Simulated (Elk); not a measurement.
# Ru: core-level binding energies, part 2 of 4

Aim: binding energies of core electrons in Ru: take charge out of one atom's core in a cell of 2 atoms, put it among the valence electrons, and compare total energies and eigenvalues. Runs with the next element on that site test the Z+1 picture of a screened hole. The runs shown use Elk. Its runs: the reference run (Elk); hole of 1 electron in 3d5/2 of atom 1 (Ru) (Elk); hole of 0.5 electron in 3d5/2 of atom 1 (Ru) (Elk); atom 1 (Ru) replaced by Rh (Elk).

Elk 11.2.3 with local patches; atomic units in Elk's input and logs; a cell built from a prototype (hcp type), not taken from measurement.

### 3 Hole of 1 electron in 3d5/2 of atom 1 (Ru), Elk

Contents of elk.in:

```
tasks
  0

xctype
  22

rgkmax
  7.0

gmaxvr
  12.0

lmaxapw
  8

lmaxo
  6

lmaxi
  3

nrmtscf
  1.5

nempty
  5

epspot
  1e-06

epsengy
  1e-05

maxscl
  120

lradstp
  4

swidth
  0.003

sppath
  './'

avec
  5.09742215999 0.00000000000 0.00000000000
  -2.54871108000 4.41449708436 0.00000000000
  0.00000000000 0.00000000000 8.25782389917

atoms
  2
  'Ru_h1.in'
  1
  0.333333333000 0.666666667000 0.250000000000   0.000 0.000 0.000
  'Ru.in'
  1
  0.666666667000 0.333333333000 0.750000000000   0.000 0.000 0.000

ngridk
  11 11 6
```

Contents of Ru_h1.in:

```
 'Ru_h1'    : spsymb
 'ruthenium'                                : spname
  -44.0000    : spzn
   184239.3393                              : spmass
  0.301511E-06    2.4000    45.0592    600    : rminsp, rmt, rmaxsp, nrmt
  15                                        : nstsp
   1   0   1   2.00000  T    : nsp, lsp, ksp, occsp, spcore
   2   0   1   2.00000  T
   2   1   1   2.00000  T
   2   1   2   4.00000  T
   3   0   1   2.00000  T
   3   1   1   2.00000  T
   3   1   2   4.00000  T
   3   2   2   4.00000  T
   3   2   3   5.00000  T
   4   0   1   2.00000  F
   4   1   1   2.00000  F
   4   1   2   4.00000  F
   4   2   2   4.00000  F
   4   2   3   4.00000  F
   5   0   1   1.00000  F
   1                                        : apword
    0.1500   0  F                           : apwe0, apwdm, apwve
   0                                        : nlx
   6                                        : nlorb
   0   2                                    : lorbl, lorbord
    0.1500   0  F                           : lorbe0, lorbdm, lorbve
    0.1500   1  F
   1   2                                    : lorbl, lorbord
    0.1500   0  F                           : lorbe0, lorbdm, lorbve
    0.1500   1  F
   2   2                                    : lorbl, lorbord
    0.1500   0  F                           : lorbe0, lorbdm, lorbve
    0.1500   1  F
   0   2                                    : lorbl, lorbord
    0.1500   0  F                           : lorbe0, lorbdm, lorbve
   -2.8048   0  T
   1   2                                    : lorbl, lorbord
    0.1500   0  F                           : lorbe0, lorbdm, lorbve
   -1.6670   0  T
   2   2                                    : lorbl, lorbord
    0.1500   0  F                           : lorbe0, lorbdm, lorbve
   -0.1922   0  T
```

Contents of Ru.in:

```
 'Ru'                                       : spsymb
 'ruthenium'                                : spname
  -44.0000                                  : spzn
   184239.3393                              : spmass
  0.301511E-06    2.4000    45.0592    600    : rminsp, rmt, rmaxsp, nrmt
  15                                        : nstsp
   1   0   1   2.00000  T                   : nsp, lsp, ksp, occsp, spcore
   2   0   1   2.00000  T
   2   1   1   2.00000  T
   2   1   2   4.00000  T
   3   0   1   2.00000  T
   3   1   1   2.00000  T
   3   1   2   4.00000  T
   3   2   2   4.00000  T
   3   2   3   6.00000  T
   4   0   1   2.00000  F
   4   1   1   2.00000  F
   4   1   2   4.00000  F
   4   2   2   4.00000  F
   4   2   3   3.00000  F
   5   0   1   1.00000  F
   1                                        : apword
    0.1500   0  F                           : apwe0, apwdm, apwve
   0                                        : nlx
   6                                        : nlorb
   0   2                                    : lorbl, lorbord
    0.1500   0  F                           : lorbe0, lorbdm, lorbve
    0.1500   1  F
   1   2                                    : lorbl, lorbord
    0.1500   0  F                           : lorbe0, lorbdm, lorbve
    0.1500   1  F
   2   2                                    : lorbl, lorbord
    0.1500   0  F                           : lorbe0, lorbdm, lorbve
    0.1500   1  F
   0   2                                    : lorbl, lorbord
    0.1500   0  F                           : lorbe0, lorbdm, lorbve
   -2.8048   0  T
   1   2                                    : lorbl, lorbord
    0.1500   0  F                           : lorbe0, lorbdm, lorbve
   -1.6670   0  T
   2   2                                    : lorbl, lorbord
    0.1500   0  F                           : lorbe0, lorbdm, lorbve
   -0.1922   0  T
```

Launch:

```console
$ OMP_NUM_THREADS=1 elk
```

Standard output:

```text
┌─────────────────────────────────┐
│ Elk code version 11.2.3 started │
└─────────────────────────────────┘

Info(readinput): the functional depends on the density's gradient
 twice the muffin-tin radial points are taken where nrmtscf is not given

┌──────────────────┐
│ Current task : 0 │
└──────────────────┘

Info(findsymcrys): atomic basis shift (lattice) :
  0.6666666670      0.3333333330      0.7500000000
See GEOMETRY.OUT for new atomic positions

┌──────────────────┐
│ Elk code stopped │
└──────────────────┘
```

INFO.OUT:

```text
[... 27 lines as in the session's run before ...]
Species : 1 (Ru_h1)
 parameters loaded from : Ru_h1.in
[... 11 lines as in the session's run before ...]
  1 :   0.00000000  0.00000000  0.00000000    0.00000000  0.00000000  0.00000000
[... 1 line as in the session's run before ...]
Species : 2 (Ru)
[... 12 lines as in the session's run before ...]
  1 :   0.33333333  0.66666667  0.50000000    0.00000000  0.00000000  0.00000000
[... 9 lines as in the session's run before ...]
Number of crystal symmetries         :   12
Crystal has no inversion symmetry
Complex Hermitian eigensolver will be used
[... 4 lines as in the session's run before ...]
Total number of k-points :      104
[... 7 lines as in the session's run before ...]
 order of it for each species :   14  14
 order of it for pair densities of each species (exact exchange by exxq0 0: 14) :   10  10
[... 11 lines as in the session's run before ...]
Total core charge       :    55.00000000
Total valence charge    :    33.00000000
[... 27 lines as in the session's run before ...]
┌──────────────────────────────┐
│ Self-consistent loop started │
└──────────────────────────────┘

┌─────────────────┐
│ Loop number : 1 │
└─────────────────┘

Energies :
 Fermi                       :     0.30881502035653
 sum of occupied eigenvalues :     -5418.0953911299
 electron kinetic            :      9404.2741365269
 core electron kinetic       :      9135.1227502001
 Coulomb                     :     -18192.501423417
 Coulomb potential           :     -14486.426219227
 nuclear-nuclear             :     -1234.5248602236
 electron-nuclear            :     -19471.380294256
 Hartree                     :      2513.4037310631
 Madelung                    :     -10949.288313804
 xc potential                :     -335.94330843017
 exchange                    :     -255.98850739377
 correlation                 :     -5.2805299170617
 electron entropic           :    -0.12423787704096E-02
 total energy                :     -9049.4975665795

Density of states at Fermi energy :    39.31059859
 (states/Hartree/unit cell)

Estimated indirect band gap :   0.2402865967E-02
 from k-point 66 to k-point 43
Estimated direct band gap   :   0.1669344388E-01
 at k-point 51

Charges :
 core                        :    55.00000000
 valence                     :    33.00000000
 interstitial                :    3.477248965
 muffin-tins (core leakage)
  species : 1 (Ru_h1)
   atom 1                    :    42.39638480     ( -0.9886849774E-06)
  species : 2 (Ru)
   atom 1                    :    42.12636624     ( -0.9072223683E-06)
 total in muffin-tins        :    84.52275104
 total calculated charge     :    87.99781356
 total charge                :    88.00000000
 error                       :   0.2186444128E-02

┌─────────────────┐
│ Loop number : 2 │
└─────────────────┘

Energies :
 Fermi                       :     0.30942862476505
 sum of occupied eigenvalues :     -5418.1540219176
 electron kinetic            :      9404.4593509759
 core electron kinetic       :      9135.2258437715
 Coulomb                     :     -18192.737455008
 Coulomb potential           :     -14486.317230783
 nuclear-nuclear             :     -1234.5248602236
 electron-nuclear            :     -19471.974445327
 Hartree                     :      2513.7618505428
 Madelung                    :     -10949.578839616
 xc potential                :     -336.29614211041
 exchange                    :     -256.00338444870
 correlation                 :     -5.2805305077897
 electron entropic           :    -0.12436970395277E-02
 total energy                :     -9049.5632626856

Density of states at Fermi energy :    39.34217616
 (states/Hartree/unit cell)

Estimated indirect band gap :   0.2437263625E-02
 from k-point 66 to k-point 43
Estimated direct band gap   :   0.1666891980E-01
 at k-point 51

Charges :
 core                        :    55.00000000
 valence                     :    33.00000000
 interstitial                :    3.468987124
 muffin-tins (core leakage)
  species : 1 (Ru_h1)
   atom 1                    :    42.39904228     ( -0.9888583783E-06)
  species : 2 (Ru)
   atom 1                    :    42.13197060     ( -0.9076735878E-06)
 total in muffin-tins        :    84.53101288
 total calculated charge     :    87.99781170
 total charge                :    88.00000000
 error                       :   0.2188298654E-02

RMS change in Kohn-Sham potential (target) :   0.1510069501     (  0.1000000000E-05)
Absolute change in total energy (target)   :   0.6569610604E-01 (  0.1000000000E-04)

[... loops left out ...]

┌──────────────────┐
│ Loop number : 17 │
└──────────────────┘

Energies :
 Fermi                       :     0.43873321409337
 sum of occupied eigenvalues :     -5409.9438688978
 electron kinetic            :      9414.5484447457
 core electron kinetic       :      9135.6039433192
 Coulomb                     :     -18201.522056680
 Coulomb potential           :     -14480.345231292
 nuclear-nuclear             :     -1234.5248602236
 electron-nuclear            :     -19496.189329262
 Hartree                     :      2529.1921328060
 Madelung                    :     -10961.349441034
 xc potential                :     -344.14708235110
 exchange                    :     -256.63997179513
 correlation                 :     -5.2802376695827
 electron entropic           :    -0.16007672503689E-02
 total energy                :     -9048.8954221662

Density of states at Fermi energy :    51.88054561
 (states/Hartree/unit cell)

Estimated indirect band gap :   0.2036167573E-02
 from k-point 70 to k-point 94
Estimated direct band gap   :   0.1450110500E-01
 at k-point 81

Charges :
 core                        :    55.00000000
 valence                     :    33.00000000
 interstitial                :    3.085275372
 muffin-tins (core leakage)
  species : 1 (Ru_h1)
   atom 1                    :    42.55390118     ( -0.9944676513E-06)
  species : 2 (Ru)
   atom 1                    :    42.36082345     ( -0.9225188684E-06)
 total in muffin-tins        :    84.91472463
 total calculated charge     :    87.99778517
 total charge                :    88.00000000
 error                       :   0.2214830871E-02

RMS change in Kohn-Sham potential (target) :   0.4019798457E-07 (  0.1000000000E-05)
Absolute change in total energy (target)   :   0.4239429472E-05 (  0.1000000000E-04)

Convergence targets achieved

┌──────────────────┐
│ Loop number : 18 │
└──────────────────┘

Energies :
 Fermi                       :     0.43873321512770
 sum of occupied eigenvalues :     -5409.9438692745
 electron kinetic            :      9414.5484442367
 core electron kinetic       :      9135.6039424442
 Coulomb                     :     -18201.522056305
 Coulomb potential           :     -14480.345231589
 nuclear-nuclear             :     -1234.5248602236
 electron-nuclear            :     -19496.189328565
 Hartree                     :      2529.1921324841
 Madelung                    :     -10961.349440510
 xc potential                :     -344.14708192223
 exchange                    :     -256.63997177592
 correlation                 :     -5.2802376680956
 electron entropic           :    -0.16007673112634E-02
 total energy                :     -9048.8954222792

Density of states at Fermi energy :    51.88054763
 (states/Hartree/unit cell)

Estimated indirect band gap :   0.2036168905E-02
 from k-point 70 to k-point 94
Estimated direct band gap   :   0.1450110261E-01
 at k-point 88

Charges :
 core                        :    55.00000000
 valence                     :    33.00000000
 interstitial                :    3.085275334
 muffin-tins (core leakage)
  species : 1 (Ru_h1)
   atom 1                    :    42.55390112     ( -0.9944668484E-06)
  species : 2 (Ru)
   atom 1                    :    42.36082354     ( -0.9225187938E-06)
 total in muffin-tins        :    84.91472467
 total calculated charge     :    87.99778517
 total charge                :    88.00000000
 error                       :   0.2214830567E-02

┌──────────────────────────────┐
│ Self-consistent loop stopped │
└──────────────────────────────┘

Wrote STATE.OUT
```

EVALCORE.OUT:

```text
Species :    1 (Ru_h1), atom :    1
 n =  1, l =  0, k =  1 :   -805.7685587
 n =  2, l =  0, k =  1 :   -116.2898332
 n =  2, l =  1, k =  1 :   -107.5127872
 n =  2, l =  1, k =  2 :   -102.7054622
 n =  3, l =  0, k =  1 :   -20.53694824
 n =  3, l =  1, k =  1 :   -17.14374025
 n =  3, l =  1, k =  2 :   -16.31005090
 n =  3, l =  2, k =  2 :   -10.33397968
 n =  3, l =  2, k =  3 :   -10.16954697

Species :    2 (Ru), atom :    1
 n =  1, l =  0, k =  1 :   -804.7493532
 n =  2, l =  0, k =  1 :   -115.2254528
 n =  2, l =  1, k =  1 :   -106.4463874
 n =  2, l =  1, k =  2 :   -101.6394136
 n =  3, l =  0, k =  1 :   -19.82952376
 n =  3, l =  1, k =  1 :   -16.42443883
 n =  3, l =  1, k =  2 :   -15.60846111
 n =  3, l =  2, k =  2 :   -9.577004813
 n =  3, l =  2, k =  3 :   -9.417925884
```

It took 25 s on 1 thread of Arm Neoverse V2, shared host; peak memory 0.05 GiB.

Read from it: no gap.

(Continued in part 3 of 4.)
